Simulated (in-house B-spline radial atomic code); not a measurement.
# Po⁵⁵⁺: excited configurations in jj coupling

Aim: the energies of several excited configurations of Po⁵⁵⁺ above a reference configuration, each from its own self-consistent run.

The numbers are computed with in-house B-spline radial atomic code version 1 (Dirac-Hartree-Fock, average of configuration, Fermi nucleus, basis-set limit), except any that are marked as measured or tabulated.

## (1) The atom as given

| Item | Value |
| --- | --- |
| element | polonium (Z = 84) |
| charge | +55 |
| electrons | 29 |
| configuration | 1s2 2s2 2p6 3s2 3p6 3d10 4s1 |
| Hamiltonian | Dirac-Coulomb |
| nucleus | Fermi, rms radius 5.563 fm |

Settings, as recorded:

```ini
Z = 84
electrons = 29.0
configuration = 1s2 2s2 2p6 3s2 3p6 3d10 4s1
hamiltonian = dirac
method = hf
spin_polarised = False
nucleus = fermi
rms_radius = 5.5628
mass_number = 209
atomic_mass = 208.982430361
speed_of_light = 137.035999084
```

This reference run was done before. Its total energy is -19823.019626 hartree, and its levels are (the highest eight at most):

| orbital | occupation | energy (eV) | <r> (bohr) |
| --- | --- | --- | --- |
| 2p1/2 | 2 | -19529.3 | 0.05285 |
| 2p3/2 | 4 | -17056.4 | 0.06192 |
| 3s1/2 | 2 | -7176.98 | 0.1646 |
| 3p1/2 | 2 | -6879.09 | 0.1553 |
| 3p3/2 | 4 | -6290.32 | 0.1703 |
| 3d3/2 | 4 | -5828.78 | 0.1474 |
| 3d5/2 | 6 | -5703.79 | 0.1520 |
| 4s1/2 | 1 | -3529.87 | 0.3255 |

## (2) 1s2 2s2 2p6 3s2 3p6 3d-4 3d+5 4s1 8f-1

In configurations, a minus sign after the shell means j = l − 1/2 and a plus sign j = l + 1/2; the count of electrons follows.

Changes to the settings of step 1:

```diff
@@ -2,3 +2,3 @@
 electrons = 29.0
-configuration = 1s2 2s2 2p6 3s2 3p6 3d10 4s1
+configuration = 1s2 2s2 2p6 3s2 3p6 3d-4 3d+5 4s1 8f-1
 hamiltonian = dirac
```

Results of the run (chosen fields of its result record, rounded):

```text
{
  "status": "converged",
  "iterations": 8,
  "energy [hartree]": {"total": -19638.7541484, "kinetic": 23399.3674969, "nuclear": -45968.8430657, "coulomb": 3199.08532898, "exact_exchange": -268.36390858},
  "breit [hartree]": {"gaunt": 28.02613, "retardation": -2.844844, "frequency_dependence": -0.613239},
  "qed [hartree]": {"self_energy": 23.00753, "uehling": -5.052216, "wichmann_kroll": 0.2401857},
  "total_with_corrections [hartree]": -19595.9577604,
  "orbitals [hartree, bohr; first row names the columns]": [
    ["name", "occ", "eps", "<r>"],
    ["1s1/2", 2.0, -3568.7124, 0.015536],
    ["2s1/2", 2.0, -748.4119, 0.064454],
    ["2p1/2", 2.0, -723.69867, 0.052825],
    ["2p3/2", 4.0, -632.59219, 0.06186],
    ["3s1/2", 2.0, -268.02542, 0.16398],
    ["3p1/2", 2.0, -257.32248, 0.15456],
    ["3p3/2", 4.0, -235.24369, 0.16949],
    ["3d3/2", 4.0, -218.94465, 0.14643],
    ["3d5/2", 5.0, -214.22666, 0.15099],
    ["4s1/2", 1.0, -132.24218, 0.32292],
    ["8f5/2", 1.0, -25.193419, 1.5584]
  ],
  "sum_r [bohr^k]": {"-1": 547.319, "1": 5.050072, "2": 3.373953},
  "energy_minus_base [hartree]": 184.265478,
  "energy_minus_base_with_corrections [hartree]": 184.08579
}
```

Wall time 0.55 s (1 thread, shared host).

energy_minus_base is the energy less that of the reference run.

## (3) Configuration 1s2 2s2 2p6 3s2 3p-2 3p+3 3d10 4s1 8s1

Changes to the settings of step 2:

```diff
@@ -2,3 +2,3 @@
 electrons = 29.0
-configuration = 1s2 2s2 2p6 3s2 3p6 3d-4 3d+5 4s1 8f-1
+configuration = 1s2 2s2 2p6 3s2 3p-2 3p+3 3d10 4s1 8s1
 hamiltonian = dirac
```

Result record:

```text
{
  "status": "converged",
  "iterations": 10,
  "energy [hartree]": {"total": -19620.022873, "kinetic": 23371.6187111, "nuclear": -45931.759049, "coulomb": 3207.73125982, "exact_exchange": -267.613794909},
  "breit [hartree]": {"gaunt": 27.84934, "retardation": -2.813401, "frequency_dependence": -0.5855225},
  "qed [hartree]": {"self_energy": 22.97734, "uehling": -5.054533, "wichmann_kroll": 0.2402662},
  "total_with_corrections [hartree]": -19577.3766558,
  "orbitals [hartree, bohr; first row names the columns]": [
    ["name", "occ", "eps", "<r>"],
    ["1s1/2", 2.0, -3568.9644, 0.015535],
    ["2s1/2", 2.0, -747.97574, 0.064448],
    ["2p1/2", 2.0, -723.34686, 0.052807],
    ["2p3/2", 4.0, -632.15789, 0.06192],
    ["3s1/2", 2.0, -267.44564, 0.16409],
    ["3p1/2", 2.0, -256.94257, 0.15467],
    ["3p3/2", 3.0, -235.19111, 0.16951],
    ["3d3/2", 4.0, -218.50479, 0.14661],
    ["3d5/2", 6.0, -213.6866, 0.15114],
    ["4s1/2", 1.0, -131.99939, 0.32364],
    ["8s1/2", 1.0, -28.211976, 1.4969]
  ],
  "sum_r [bohr^k]": {"-1": 546.8775, "1": 4.973119, "2": 3.129946},
  "energy_minus_base [hartree]": 202.996753,
  "energy_minus_base_with_corrections [hartree]": 202.666894
}
```

It took 0.63 s on 1 thread, shared host.

Radial density 4πr²n(r) and radial functions P(r) = rR(r):

| r (bohr) | 4πr²n | 3p3/2 | 4s1/2 | 8s1/2 |
| --- | --- | --- | --- | --- |
| 0.00162 | 27.65 | 0.0217 | 0.3607 | 0.0977 |
| 0.00247 | 46.72 | 0.0468 | 0.4602 | 0.1246 |
| 0.00378 | 73.47 | 0.0994 | 0.5574 | 0.1507 |
| 0.00579 | 103.0 | 0.2053 | 0.6140 | 0.1656 |
| 0.00886 | 122.3 | 0.4041 | 0.5617 | 0.1504 |
| 0.0136 | 118.5 | 0.7420 | 0.3066 | 0.0797 |
| 0.0208 | 106.2 | 1.2034 | -0.1945 | -0.0575 |
| 0.0318 | 125.9 | 1.5919 | -0.7741 | -0.2115 |
| 0.0486 | 152.8 | 1.3880 | -0.8811 | -0.2234 |
| 0.0744 | 123.3 | 0.0254 | 0.0622 | 0.0586 |
| 0.114 | 123.0 | -1.9839 | 1.2901 | 0.3362 |
| 0.174 | 101.1 | -2.6226 | 0.5009 | -0.0810 |
| 0.267 | 23.67 | -1.3068 | -1.8073 | -0.3489 |
| 0.408 | 3.585 | -0.2066 | -1.6470 | 0.6218 |
| 0.624 | 0.3912 | -0.0062 | -0.3271 | -0.5323 |
| 0.955 | 0.3897 | 0.0000 | 0.0168 | 0.6239 |
| 1.46 | 0.6202 | 0.0000 | -0.0306 | -0.7868 |
| 2.24 | 0.1735 | 0.0000 | -0.0162 | -0.4162 |
| 3.42 | 1.119e-05 | 0.0000 | -0.0001 | -0.0033 |
| 5.24 | 5.592e-10 | 0.0000 | 0.0000 | 0.0000 |

Clear maxima of the radial density (full grid of the record): 0.011, 0.049, 0.14, 0.95, 1.8 bohr.

X-ray form factor of the spherical density:

| sinθ/λ (1/Å) | f (electrons) |
| --- | --- |
| 0 | 29.000 |
| 0.1 | 28.782 |
| 0.2 | 28.259 |
| 0.3 | 27.696 |
| 0.4 | 27.253 |
| 0.6 | 26.478 |
| 0.8 | 25.304 |
| 1 | 23.943 |
| 1.4 | 20.931 |
| 1.8 | 17.819 |
| 2.5 | 12.986 |
| 4 | 6.994 |
| 6 | 4.555 |

## (4) Run with 1s2 2s2 2p6 3s2 3p6 3d-4 3d+5 4s1 6g-1

Changes to the settings of step 3:

```diff
@@ -2,3 +2,3 @@
 electrons = 29.0
-configuration = 1s2 2s2 2p6 3s2 3p-2 3p+3 3d10 4s1 8s1
+configuration = 1s2 2s2 2p6 3s2 3p6 3d-4 3d+5 4s1 6g-1
 hamiltonian = dirac
```

Result record:

```text
{
  "status": "converged",
  "iterations": 8,
  "energy [hartree]": {"total": -19657.5461595, "kinetic": 23418.1677937, "nuclear": -46025.6826471, "coulomb": 3218.30776982, "exact_exchange": -268.33907591},
  "breit [hartree]": {"gaunt": 28.02391, "retardation": -2.844277, "frequency_dependence": -0.6132552},
  "qed [hartree]": {"self_energy": 23.00746, "uehling": -5.052202, "wichmann_kroll": 0.2401851},
  "total_with_corrections [hartree]": -19614.7514388,
  "orbitals [hartree, bohr; first row names the columns]": [
    ["name", "occ", "eps", "<r>"],
    ["1s1/2", 2.0, -3568.0356, 0.015536],
    ["2s1/2", 2.0, -747.73407, 0.064453],
    ["2p1/2", 2.0, -723.02107, 0.052825],
    ["2p3/2", 4.0, -631.91467, 0.061859],
    ["3s1/2", 2.0, -267.32872, 0.16398],
    ["3p1/2", 2.0, -256.62625, 0.15456],
    ["3p3/2", 4.0, -234.54719, 0.16949],
    ["3d3/2", 4.0, -218.24892, 0.14643],
    ["3d5/2", 5.0, -213.53471, 0.15099],
    ["4s1/2", 1.0, -131.58385, 0.32307],
    ["6g7/2", 1.0, -43.985507, 0.77355]
  ],
  "sum_r [bohr^k]": {"-1": 547.9956, "1": 4.265375, "2": 1.311198},
  "energy_minus_base [hartree]": 165.473467,
  "energy_minus_base_with_corrections [hartree]": 165.292111
}
```

Wall time 0.5 s (1 thread, shared host).

## (5) 1s2 2s2 2p6 3s2 3p-2 3p+3 3d10 4s1 6d+1

Changes to the settings of step 4:

```diff
@@ -2,3 +2,3 @@
 electrons = 29.0
-configuration = 1s2 2s2 2p6 3s2 3p6 3d-4 3d+5 4s1 6g-1
+configuration = 1s2 2s2 2p6 3s2 3p-2 3p+3 3d10 4s1 6d+1
 hamiltonian = dirac
```

Result record:

```text
{
  "status": "converged",
  "iterations": 8,
  "energy [hartree]": {"total": -19638.8333214, "kinetic": 23388.0721903, "nuclear": -45985.4448415, "coulomb": 3226.27537523, "exact_exchange": -267.736045499},
  "breit [hartree]": {"gaunt": 27.85433, "retardation": -2.816099, "frequency_dependence": -0.585811},
  "qed [hartree]": {"self_energy": 22.96582, "uehling": -5.051877, "wichmann_kroll": 0.2401453},
  "total_with_corrections [hartree]": -19596.1940721,
  "orbitals [hartree, bohr; first row names the columns]": [
    ["name", "occ", "eps", "<r>"],
    ["1s1/2", 2.0, -3568.2685, 0.015535],
    ["2s1/2", 2.0, -747.27071, 0.064451],
    ["2p1/2", 2.0, -722.63643, 0.052808],
    ["2p3/2", 4.0, -631.46198, 0.061922],
    ["3s1/2", 2.0, -266.80768, 0.16412],
    ["3p1/2", 2.0, -256.30128, 0.1547],
    ["3p3/2", 3.0, -234.56289, 0.16955],
    ["3d3/2", 4.0, -217.85527, 0.14665],
    ["3d5/2", 6.0, -213.04977, 0.15117],
    ["4s1/2", 1.0, -131.60279, 0.32325],
    ["6d5/2", 1.0, -46.8658, 0.8435]
  ],
  "sum_r [bohr^k]": {"-1": 547.5166, "1": 4.319954, "2": 1.433362},
  "energy_minus_base [hartree]": 184.186305,
  "energy_minus_base_with_corrections [hartree]": 183.849478
}
```

Run time: 0.45 s. Hardware: 1 thread, shared host.

## (6) Configuration 1s2 2s2 2p6 3s2 3p6 3d-3 3d+6 4s1 6d+1

Changes to the settings of step 5:

```diff
@@ -2,3 +2,3 @@
 electrons = 29.0
-configuration = 1s2 2s2 2p6 3s2 3p-2 3p+3 3d10 4s1 6d+1
+configuration = 1s2 2s2 2p6 3s2 3p6 3d-3 3d+6 4s1 6d+1
 hamiltonian = dirac
```

Result record:

```text
{
  "status": "converged",
  "iterations": 8,
  "energy [hartree]": {"total": -19655.8775682, "kinetic": 23407.2857857, "nuclear": -46009.1314668, "coulomb": 3214.26286189, "exact_exchange": -268.294749056},
  "breit [hartree]": {"gaunt": 27.96079, "retardation": -2.848008, "frequency_dependence": -0.6165198},
  "qed [hartree]": {"self_energy": 23.01977, "uehling": -5.052251, "wichmann_kroll": 0.240187},
  "total_with_corrections [hartree]": -19613.1407263,
  "orbitals [hartree, bohr; first row names the columns]": [
    ["name", "occ", "eps", "<r>"],
    ["1s1/2", 2.0, -3568.233, 0.015536],
    ["2s1/2", 2.0, -747.89786, 0.064451],
    ["2p1/2", 2.0, -722.95856, 0.0528],
    ["2p3/2", 4.0, -632.23047, 0.061871],
    ["3s1/2", 2.0, -267.45926, 0.16398],
    ["3p1/2", 2.0, -256.36149, 0.15463],
    ["3p3/2", 4.0, -234.84726, 0.16944],
    ["3d3/2", 3.0, -218.29904, 0.14644],
    ["3d5/2", 6.0, -213.71346, 0.15097],
    ["4s1/2", 1.0, -131.70538, 0.32302],
    ["6d5/2", 1.0, -46.895038, 0.84297]
  ],
  "sum_r [bohr^k]": {"-1": 547.7986, "1": 4.339163, "2": 1.439356},
  "energy_minus_base [hartree]": 167.142058,
  "energy_minus_base_with_corrections [hartree]": 166.902824
}
```

Run time: 0.44 s. Hardware: 1 thread, shared host.

## (7) Energies above the reference

| net move | configuration | energy above the reference (eV) | with Breit, QED, recoil (eV) | largest <r> (bohr) |
| --- | --- | --- | --- | --- |
| 3d5/2 → 6g7/2 | 1s2 2s2 2p6 3s2 3p6 3d-4 3d+5 4s1 6g-1 | 4502.76 | 4497.83 | 0.774 |
| 3d3/2 → 6d5/2 | 1s2 2s2 2p6 3s2 3p6 3d-3 3d+6 4s1 6d+1 | 4548.17 | 4541.66 | 0.843 |
| 3p3/2 → 6d5/2 | 1s2 2s2 2p6 3s2 3p-2 3p+3 3d10 4s1 6d+1 | 5011.96 | 5002.80 | 0.843 |
| 3d5/2 → 8f5/2 | 1s2 2s2 2p6 3s2 3p6 3d-4 3d+5 4s1 8f-1 | 5014.12 | 5009.23 | 1.56 |
| 3p3/2 → 8s | 1s2 2s2 2p6 3s2 3p-2 3p+3 3d10 4s1 8s1 | 5523.82 | 5514.85 | 1.50 |

What this shows: The lowest of them is 3d5/2 → 6g7/2 at 4502.76 eV and the highest 3p3/2 → 8s at 5523.82 eV. Koopmans' estimate of the ionisation threshold is 3529.87 eV; 5 configurations exceed it by over 2 % and could autoionise. Two partly filled shells share a symmetry and can mix in the average, which may lower the energy, for: 3p3/2 → 8s. These are averages over configurations, without correlation, not spectroscopic levels.
